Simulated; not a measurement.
# Ti3AlC: the cost of one run

Program: an electronic-structure code. Level of theory: DFT PBEsol, scalar-relativistic, plane waves, PAW. These are calculated values, not measurements.

2 further runs of the same task are left out: 2 set aside as unsound or not needed.

**1. The system as given**

The structure is cubic, space group Pm-3m (No. 221). Conventional cell: a = 4.141 Å, b = 4.141 Å, c = 4.141 Å, α = 90.00°, β = 90.00°, γ = 90.00°. Around Ti (site symmetry 4/mmm) lie 2 C at 2.07 Å. Al (site symmetry m-3m) is surrounded by 12 Ti at 2.93 Å. Around C (site symmetry m-3m) lie 6 Ti at 2.07 Å.

Coordinates:

```cif
data_structure
_symmetry_space_group_name_H-M 'Pm-3m'
_symmetry_Int_Tables_number 221
_cell_length_a 4.1408
_cell_length_b 4.1408
_cell_length_c 4.1408
_cell_angle_alpha 90.000
_cell_angle_beta 90.000
_cell_angle_gamma 90.000
_cell_volume 71.00
loop_
_atom_site_label
_atom_site_type_symbol
_atom_site_symmetry_multiplicity
_atom_site_Wyckoff_symbol
_atom_site_fract_x
_atom_site_fract_y
_atom_site_fract_z
_atom_site_occupancy
Ti1 Ti 3 c 0.50000 0.50000 0.00000 1
Al1 Al 1 a 0.00000 0.00000 0.00000 1
C1 C 1 b 0.50000 0.50000 0.50000 1
```

It goes back to an entry of the Materials Project, which need not be the stable form.

This cell was relaxed beforehand with the same method: volume 14.20 Å³/atom, gap on the mesh none (metal).

**2. The reference: the undisturbed cell on the scan's mesh**

Contents of input.yaml:

```yaml
crystal:
  lattice:
    - [4.140835057, 0.0, 0.0]
    - [0.0, 4.140835057, 0.0]
    - [0.0, 0.0, 4.140835057]
  atoms:
    - { symbol: Ti, position: [0.5, 0.5, 0.0] }
    - { symbol: Ti, position: [0.5, 0.0, 0.5] }
    - { symbol: Ti, position: [0.0, 0.5, 0.5] }
    - { symbol: Al, position: [0.0, 0.0, 0.0] }
    - { symbol: C, position: [0.5, 0.5, 0.5] }
basis:
  ecutwfc: 420
kpoints:
  mp_grid: { grid: [8, 8, 8] }
hamiltonian:
  xc: pbesol
scf:
  occupations: { method: gaussian, width: 0.15 }
output:
  forces: true
  stress: true
  eigenvalues: true
```

Command:

```sh
dft run input.yaml --threads 2 --pin off --max-ram 5120MiB --backend cpu --events-out ev --progress --plain --runs-dir out
```

What time and memory should one allow on 2 threads of Arm Neoverse V2, shared host?

About 1.7 s, with a peak of 0.36 GiB.
